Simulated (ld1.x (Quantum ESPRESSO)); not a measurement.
**An RRKJ potential for Zn, from input to tests**

Aim: build the potential from the settings below, then test how well it stands in for the atom: other configurations, scattering, ghost states and the plane-wave cutoff that it needs.

Program: ld1.x (Quantum ESPRESSO) 7.5. Reference atom: PBEsol, scalar-relativistic, spherical and spin-unpolarised. All values are calculated.

## 1. Starting point

Typed settings, in words:

```json
{"element": "zinc (Zn, Z = 30)", "type": "norm-conserving RRKJ (Kleinman–Bylander form)", "frozen core": "[Ar]", "valence charge": "12", "reference configuration": "3d10 4s2 4p0", "partial waves": "4p (bound, empty): rc 3.15 bohr; 3d (bound): rc 1.50 bohr; 4s (bound): rc 1.95 bohr", "local potential": "the s channel", "core correction": "not asked for"}
```

The outer shells as boxes (Hund's rule for the drawing; the calculation is spin-unpolarised):

```
[Ar] core
3d [↑↓][↑↓][↑↓][↑↓][↑↓]
4s [↑↓]
4p [  ][  ][  ]
```

The nodes and maxima of the atom's own shells, from an earlier all-electron run, set the scale for the radii.

All-electron outer shells of the reference configuration (PBEsol, scalar-relativistic, ld1.x):

```json
{"shell": "3s", "level (eV)": "-128.92", "outermost node (bohr)": "0.28", "outermost maximum (bohr)": "0.59"}
{"shell": "3p", "level (eV)": "-83.26", "outermost node (bohr)": "0.25", "outermost maximum (bohr)": "0.59"}
{"shell": "3d", "level (eV)": "-10.17", "outermost node (bohr)": "–", "outermost maximum (bohr)": "0.56"}
{"shell": "4s", "level (eV)": "-6.00", "outermost node (bohr)": "0.85", "outermost maximum (bohr)": "2.09"}
{"shell": "4p", "level (eV)": "-1.07", "outermost node (bohr)": "0.92", "outermost maximum (bohr)": "3.04"}
```

## 2. Generating the potential

File Zn.in:

```
 &input
   title='Zn', zed=30., rel=1, dft='PBESOL', iswitch=3,
   config='[Ar] 3d10 4s2 4p0',
   nld=3, rlderiv=3.40, eminld=-3.0, emaxld=5.0, deld=0.02
 /
 &inputp
   pseudotype=2, tm=.false., rho0=0.02, lloc=0,
   nlcc=.false.,
   file_pseudopw='Zn.UPF', file_wfcaegen='ae.wfc', file_wfcncgen='nc.wfc', file_beta='beta', file_chi='chi'
 /
3
4P  2  1   0.00   0.00  3.15  3.15  0.0
3D  3  2  10.00   0.00  1.50  1.50  0.0
4S  1  0   2.00   0.00  1.95  1.95  0.0
 &test
   configts(1)='3d10 4s2 4p0'
 /
```

Started as:

```console
ld1.x < Zn.in > Zn.out
```

The output, Zn.out (without the banner and most projector matrices):

```text
     Program LD1 v.7.5
     --------------------------- All-electron run ----------------------------

     Zn
     scalar relativistic calculation

     atomic number is 30.00
     dft =PBESOL   lsd =0 sic =0 latt =0  beta=0.20 tr2=1.0E-14
     Exchange-correlation= PBESOL
                           (   1   4  10   8   0   0   0)
     mesh =1201 r(mesh) =  99.36527 a.u. xmin = -7.00 dx = 0.01250
     1 Ry =  13.60569312 eV, c = 137.03599908

     n l     nl                  e(Ry)          e(Ha)          e(eV)
     1 0     1S 1( 2.00)      -699.5044      -349.7522     -9517.2419
     2 0     2S 1( 2.00)       -85.0583       -42.5292     -1157.2776
     2 1     2P 1( 6.00)       -73.7533       -36.8766     -1003.4647
     3 0     3S 1( 2.00)        -9.4756        -4.7378      -128.9227
     3 1     3P 1( 6.00)        -6.1192        -3.0596       -83.2557
     3 2     3D 1(10.00)        -0.7474        -0.3737       -10.1684
     4 0     4S 1( 2.00)        -0.4408        -0.2204        -5.9977
     4 1     4P 1( 0.00)        -0.0790        -0.0395        -1.0753

     final scf error:  5.9E-15 reached in  28 iterations

     Etot =   -3589.203378 Ry,   -1794.601689 Ha,  -48833.599715 eV

     Ekin =    3645.971382 Ry,    1822.985691 Ha,   49605.967760 eV
     Encl =   -8652.161112 Ry,   -4326.080556 Ha, -117718.648944 eV
     Eh   =    1557.122957 Ry,     778.561478 Ha,   21185.737103 eV
     Exc  =    -140.136604 Ry,     -70.068302 Ha,   -1906.655635 eV

     normalization and overlap integrals

     s(1S/1S) =  1.000000  <r> =   0.0503  <r2> =    0.0034  r(max) =   0.0329
     s(2S/2S) =  1.000000  <r> =   0.2264  <r2> =    0.0604  r(max) =   0.1894
     s(2P/2P) =  1.000000  <r> =   0.1984  <r2> =    0.0483  r(max) =   0.1513
     s(3S/3S) =  1.000000  <r> =   0.6815  <r2> =    0.5371  r(max) =   0.5908
     s(3P/3P) =  1.000000  <r> =   0.7137  <r2> =    0.6024  r(max) =   0.5908
     s(3D/3D) =  1.000000  <r> =   0.9119  <r2> =    1.1332  r(max) =   0.5620
     s(4S/4S) =  1.000000  <r> =   2.6422  <r2> =    8.2026  r(max) =   2.0882
     s(4P/4P) =  1.000000  <r> =   4.2950  <r2> =   22.8714  r(max) =   3.0383

     ------------------------ End of All-electron run ------------------------

     --------------------- Generating NC pseudopotential ---------------------

      Generating local pot.: lloc=0, matching radius rcloc =   1.9500

      Wfc   4P  rcut= 3.154  Estimated cut-off energy=       17.48 Ry
      This function has    0 nodes for 0 < r <    3.154

      Wfc   3D  rcut= 1.490  Estimated cut-off energy=      106.15 Ry
      This function has    0 nodes for 0 < r <    1.490

     ------------------- End of pseudopotential generation -------------------

     [... the all-electron block is printed once more ...]


     Computing logarithmic derivative in   3.37897
     Message from routine run_pseudo:
     Warning: convergence not achieved
     Computing logarithmic derivative in   3.37897
     Computing the partial wave expansion
       no projector for channel:   0
     R is outside the sphere for l=    1 j= 0.00
     R is outside the sphere for l=    2 j= 0.00

     ---------------------- Testing the pseudopotential ----------------------

     Zn
     scalar relativistic calculation

     atomic number is 30.00   valence charge is 12.00
     dft =PBESOL   lsd =0 sic =0 latt =0  beta=0.20 tr2=1.0E-14
     mesh =1201 r(mesh) =  99.36527 xmin = -7.00 dx = 0.01250

     n l     nl             e AE (Ry)        e PS (Ry)    De AE-PS (Ry)
     3 2     3D   1(10.00)       -0.74737       -0.74737        0.00000
     1 0     4S   1( 2.00)       -0.44082       -0.44082        0.00000
     2 1     4P   1( 0.00)       -0.07904       -0.07904        0.00000

     eps = 1.2E-11  iter =201

     Etot =   -3589.203378 Ry,   -1794.601689 Ha,  -48833.599715 eV
     Etotps =  -114.816387 Ry,     -57.408193 Ha,   -1562.156523 eV

     Ekin =     134.473035 Ry,      67.236517 Ha,    1829.598847 eV
     Encl =    -185.664929 Ry,     -92.832464 Ha,   -2526.100041 eV
     Ehrt =     111.582461 Ry,      55.791231 Ha,    1518.156722 eV
     Ecxc =     -16.796205 Ry,      -8.398103 Ha,    -228.524017 eV
     Epseu=    -158.410749 Ry,     -79.205374 Ha,   -2155.288034 eV

     ---------------------- End of pseudopotential test ----------------------
```

Run time: 2.1 s. Hardware: 1 thread of Neoverse-V2, shared host. (Generation and the later configuration tests together.)

Partial waves on a coarse radial grid (AE all-electron, PS pseudo):

```
r (bohr)    4s AE   4s PS
   0.158   0.1687  0.0240
   0.315  -0.0919  0.0507
   0.473  -0.2733  0.0837
   0.630  -0.2268  0.1262
   0.788  -0.0680  0.1820
   0.945   0.1127  0.2524
   1.102   0.2760  0.3359
   1.260   0.4090  0.4261
   1.418   0.5092  0.5110
   1.575   0.5795  0.5788
   1.732   0.6252  0.6251
   1.890   0.6512  0.6512
   2.047   0.6610  0.6610
   2.205   0.6586  0.6586
   2.362   0.6467  0.6467
   2.520   0.6277  0.6277
   2.678   0.6034  0.6034
   2.835   0.5758  0.5758
   2.992   0.5458  0.5458
   3.150   0.5144  0.5144
   3.308   0.4824  0.4824
   3.465   0.4507  0.4507
   3.622   0.4195  0.4195
   3.780   0.3892  0.3892
   3.938   0.3600  0.3600
   4.095   0.3324  0.3324
```

## 3. Configuration tests

File Zn.test.in:

```
 &input
   title='Zn', zed=30., rel=1, dft='PBESOL', iswitch=2,
   config='[Ar] 3d10 4s2 4p0'
 /
 &test
   file_pseudo='Zn.UPF', nconf=8,
   configts(1)='3d10 4s2 4p0',
   configts(2)='3d10 4s1 4p0',
   configts(3)='3d10 4s0 4p0',
   configts(4)='3d9 4s0 4p0',
   configts(5)='3d10 4s0 4p1',
   configts(6)='3d10 4s1.5 4p0',
   configts(7)='3d9 4s2 4p0',
   configts(8)='3d8 4s0 4p0'
 /
```

Started as:

```console
ld1.x < Zn.test.in > Zn.test.out
```

Zn.test.out, the pseudopotential blocks, each with the warnings that came before it:

```text
     Warning: convergence not achieved
     Warning: n=3, l=2 expected 0 nodes, found 1
     ---------------------- Testing the pseudopotential ----------------------

     Zn
     scalar relativistic calculation

     atomic number is 30.00   valence charge is 12.00
     dft =PBESOL   lsd =0 sic =0 latt =0  beta=0.20 tr2=1.0E-14
     mesh =1201 r(mesh) =  99.36527 xmin = -7.00 dx = 0.01250

     n l     nl             e AE (Ry)        e PS (Ry)    De AE-PS (Ry)
     3 2     3D   1(10.00)       -0.74737       -0.74737        0.00000
     1 0     4S   1( 2.00)       -0.44082       -0.44082        0.00000
     2 1     4P   1( 0.00)       -0.07904       -0.07904        0.00000

     eps = 3.7E-12  iter =201

     Etot =   -3589.203378 Ry,   -1794.601689 Ha,  -48833.599715 eV
     Etotps =  -114.816387 Ry,     -57.408193 Ha,   -1562.156523 eV

     Ekin =     134.473035 Ry,      67.236517 Ha,    1829.598847 eV
     Encl =    -185.664929 Ry,     -92.832464 Ha,   -2526.100041 eV
     Ehrt =     111.582461 Ry,      55.791231 Ha,    1518.156722 eV
     Ecxc =     -16.796205 Ry,      -8.398103 Ha,    -228.524017 eV
     Epseu=    -158.410749 Ry,     -79.205374 Ha,   -2155.288034 eV

     ---------------------- End of pseudopotential test ----------------------

     Warning: convergence not achieved
     ---------------------- Testing the pseudopotential ----------------------

     Zn
     [...]
     n l     nl             e AE (Ry)        e PS (Ry)    De AE-PS (Ry)
     3 2     3D   1(10.00)       -1.45468       -1.45330       -0.00138
     1 0     4S   1( 1.00)       -1.02785       -1.02745       -0.00040
     2 1     4P   1( 0.00)       -0.56657       -0.56648       -0.00010

     eps = 5.1E-13  iter =201

     Etot =   -3588.475779 Ry,   -1794.237890 Ha,  -48823.700231 eV
     Etotps =  -114.088831 Ry,     -57.044416 Ha,   -1552.257625 eV
     dEtot_ae =       0.727599 Ry
     dEtot_ps =       0.727556 Ry,   Delta E=       0.000043 Ry

     [...]
     ---------------------- End of pseudopotential test ----------------------

     ---------------------- Testing the pseudopotential ----------------------

     Zn
     [...]
     n l     nl             e AE (Ry)        e PS (Ry)    De AE-PS (Ry)
     3 2     3D   1(10.00)       -2.26633       -2.26374       -0.00260
     1 0     4S   1( 0.00)       -1.67795       -1.67392       -0.00403
     2 1     4P   1( 0.00)       -1.13417       -1.13132       -0.00285

     eps = 1.8E-15  iter = 20

     Etot =   -3587.127202 Ry,   -1793.563601 Ha,  -48805.351898 eV
     Etotps =  -112.741814 Ry,     -56.370907 Ha,   -1533.930526 eV
     dEtot_ae =       2.076176 Ry
     dEtot_ps =       2.074573 Ry,   Delta E=       0.001604 Ry

     [...]
     ---------------------- End of pseudopotential test ----------------------

     ---------------------- Testing the pseudopotential ----------------------

     Zn
     [...]
     n l     nl             e AE (Ry)        e PS (Ry)    De AE-PS (Ry)
     3 2     3D   1( 9.00)       -3.72556       -3.76165        0.03609  !
     1 0     4S   1( 0.00)       -2.59338       -2.59372        0.00033
     2 1     4P   1( 0.00)       -1.93722       -1.93042       -0.00680  !

     eps = 2.3E-15  iter = 17

     Etot =   -3584.149866 Ry,   -1792.074933 Ha,  -48764.843178 eV
     Etotps =  -109.747281 Ry,     -54.873641 Ha,   -1493.187829 eV
     dEtot_ae =       5.053512 Ry
     dEtot_ps =       5.069106 Ry,   Delta E=      -0.015593 Ry

     [...]
     ---------------------- End of pseudopotential test ----------------------

     ---------------------- Testing the pseudopotential ----------------------

     Zn
     [...]
     n l     nl             e AE (Ry)        e PS (Ry)    De AE-PS (Ry)
     3 2     3D   1(10.00)       -1.58570       -1.58643        0.00073
     1 0     4S   1( 0.00)       -1.10961       -1.10854       -0.00107
     2 1     4P   1( 1.00)       -0.63646       -0.63619       -0.00027

     eps = 2.8E-15  iter = 18

     Etot =   -3588.008485 Ry,   -1794.004242 Ha,  -48817.342364 eV
     Etotps =  -113.622043 Ry,     -56.811022 Ha,   -1545.906655 eV
     dEtot_ae =       1.194893 Ry
     dEtot_ps =       1.194343 Ry,   Delta E=       0.000550 Ry

     [...]
     ---------------------- End of pseudopotential test ----------------------

     Warning: convergence not achieved
     ---------------------- Testing the pseudopotential ----------------------

     Zn
     [...]
     n l     nl             e AE (Ry)        e PS (Ry)    De AE-PS (Ry)
     3 2     3D   1(10.00)       -1.08586       -1.08514       -0.00071
     1 0     4S   1( 1.50)       -0.72436       -0.72428       -0.00008
     2 1     4P   1( 0.00)       -0.30877       -0.30879        0.00002

     eps = 6.1E-12  iter =201

     Etot =   -3588.913068 Ry,   -1794.456534 Ha,  -48829.649846 eV
     Etotps =  -114.526063 Ry,     -57.263031 Ha,   -1558.206462 eV
     dEtot_ae =       0.290310 Ry
     dEtot_ps =       0.290324 Ry,   Delta E=      -0.000014 Ry

     [...]
     ---------------------- End of pseudopotential test ----------------------

     Warning: convergence not achieved
     ---------------------- Testing the pseudopotential ----------------------

     Zn
     [...]
     n l     nl             e AE (Ry)        e PS (Ry)    De AE-PS (Ry)
     3 2     3D   1( 9.00)       -1.93657       -1.96213        0.02557  !
     1 0     4S   1( 2.00)       -1.17029       -1.17036        0.00007
     2 1     4P   1( 0.00)       -0.65881       -0.65555       -0.00326

     eps = 9.0E-12  iter =201

     Etot =   -3587.885309 Ry,   -1793.942655 Ha,  -48815.666476 eV
     Etotps =  -113.485085 Ry,     -56.742543 Ha,   -1544.043246 eV
     dEtot_ae =       1.318069 Ry
     dEtot_ps =       1.331301 Ry,   Delta E=      -0.013232 Ry

     [...]
     ---------------------- End of pseudopotential test ----------------------

     ---------------------- Testing the pseudopotential ----------------------

     Zn
     [...]
     n l     nl             e AE (Ry)        e PS (Ry)    De AE-PS (Ry)
     3 2     3D   1( 8.00)       -5.38835       -5.44269        0.05435  !
     1 0     4S   1( 0.00)       -3.61692       -3.63419        0.01727  !
     2 1     4P   1( 0.00)       -2.85998       -2.84942       -0.01056  !

     eps = 6.2E-15  iter = 14

     Etot =   -3579.609029 Ry,   -1789.804514 Ha,  -48703.061946 eV
     Etotps =  -105.157703 Ry,     -52.578851 Ha,   -1430.743430 eV
     dEtot_ae =       9.594349 Ry
     dEtot_ps =       9.658684 Ry,   Delta E=      -0.064335 Ry

     [...]
     ---------------------- End of pseudopotential test ----------------------
```

Energies count from the reference configuration 3d10 4s2 4p0; the error is all-electron less pseudo. A star marks tests that logged a warning.

```csv
valence configuration,charge,ΔE all-electron (eV),error AE − PS (meV)
3d10 4s1 4p0 *,+1,9.899,+0.6
3d10 4s0 4p0,+2,28.248,+22
3d9 4s0 4p0,+3,68.757,-212
3d10 4s0 4p1,+1,16.257,+7.5
3d10 4s1.5 4p0 *,+0.5,3.950,-0.2
3d9 4s2 4p0 *,+1,17.933,-180
3d8 4s0 4p0,+4,130.538,-875
```

## 4. Does it scatter like the atom?

Taken from the files of the generation run. The phase is arctan(r·u′/u) with u = r·R, unwrapped, with energies in Ry. A pole is an energy at which the radial function vanishes at the test radius. The pseudo phase is shifted by a multiple of π to meet the all-electron one at the reference energy. Levels narrower than the energy grid can be missing from the poles. The last column is the largest difference on the grid between −1 and +1 Ry.

| channel | radius (bohr) | reference (Ry) | poles AE | poles PS | window around the reference with phases within 0.05 rad (Ry) | largest difference near zero (rad) |
| --- | --- | --- | --- | --- | --- | --- |
| s | 3.38 | -0.44 | 0.00, 4.04 | 0.00, 3.78 | below 1.4 | 0.006 |
| p | 3.38 | -0.08 | 0.76, 4.89 | 0.76, 4.90 | below 2.5 | 0.000 |
| d | 3.38 | -0.75 | -0.73, 2.13 | -0.73, 2.38 | below 0.4 | 0.198 |

Phases (rad) along the scan:

```
E (Ry)    d AE    d PS    p AE    p PS
 -3.00   1.405   1.405   1.392   1.392
 -2.52   1.391   1.391   1.374   1.374
 -2.04   1.373   1.373   1.349   1.349
 -1.56   1.346   1.347   1.310   1.310
 -1.08   1.300   1.301   1.240   1.240
 -0.60  -1.828  -1.827   1.065   1.064
 -0.12  -1.964  -1.958   0.017   0.017
  0.36  -2.253  -2.221  -1.361  -1.362
  0.84  -3.526  -3.329  -1.595  -1.596
  1.32  -4.421  -4.345  -1.720  -1.722
  1.80  -4.636  -4.590  -1.878  -1.882
  2.28  -4.741  -4.696  -2.346  -2.368
  2.76  -4.828  -4.767  -3.948  -3.976
  3.24  -4.949  -4.835  -4.441  -4.448
  3.72  -5.293  -4.930  -4.580  -4.583
  4.20  -6.970  -5.139  -4.650  -4.651
  4.68  -7.578  -6.092  -4.695  -4.695
```

## 5. Plane-wave convergence, by spherical Bessel functions

This step uses the generator's waves and projectors in a separate script. Basis: spherical Bessel functions vanishing at 20 bohr, q² up to the cutoff; potential fixed at the reference.

All-electron valence levels (Ry): 4p -0.0790, 3d -0.7474, 4s -0.4408. The lowest levels of each channel (Ry) by cutoff; the last column sums, over occupied levels, occupation times the distance from the level at 400 Ry. A positive value at high cutoff is not a bound level.

| cutoff (Ry) | p #1 | d #1 | s #1 | f #1 | Σ f·Δε (mRy) |
| --- | --- | --- | --- | --- | --- |
| 8 | -0.0783 | 0.0671 | -0.4295 | 0.1149 | 8167.7 |
| 21 | -0.0790 | 0.0671 | -0.4389 | 0.1149 | 8148.6 |
| 40 | -0.0790 | 0.0648 | -0.4407 | 0.1149 | 8122.0 |
| 70 | -0.0790 | -0.7351 | -0.4408 | 0.1149 | 122.7 |
| 100 | -0.0790 | -0.7464 | -0.4408 | 0.1149 | 9.5 |
| 110 | -0.0790 | -0.7469 | -0.4408 | 0.1149 | 4.5 |
| 160 | -0.0790 | -0.7473 | -0.4408 | 0.1149 | 0.5 |
| 200 | -0.0790 | -0.7474 | -0.4408 | 0.1149 | 0.2 |
| 400 | -0.0790 | -0.7474 | -0.4408 | 0.1149 | 0.0 |

The sum stays within 10 mRy from 100 Ry and within 1 mRy from 160 Ry. The sum leaves out empty levels, which can need more. Ghost test: no level below the all-electron spectrum of its channel (p, d, s, f tested).

## 6. Results

```
                                                quantity                      value
               cutoffs for 10 and 1 mRy, occupied levels          100 Ry and 160 Ry
                                            bound ghosts                 none found
                            largest test error (AE − PS)  -875 meV, for 3d8 4s0 4p0
largest phase difference near zero energy, channels read                  0.198 rad
```

By total energies transferability is poor: the largest error is 875 meV on 130.5 eV, for 3d8 4s0 4p0. That test lies far up in energy; among those under 40 eV, nearer to bonding, the largest error is 180 meV. The potential is hard: the looser tolerance needs 100 Ry. The slowest occupied level is 3d: taken alone it needs 100 Ry to come within 1 mRy, against 30 Ry for 4s. It is free of bound ghosts as far as tested. Near zero energy the largest phase difference among the channels read is 0.20 rad, in the d channel.
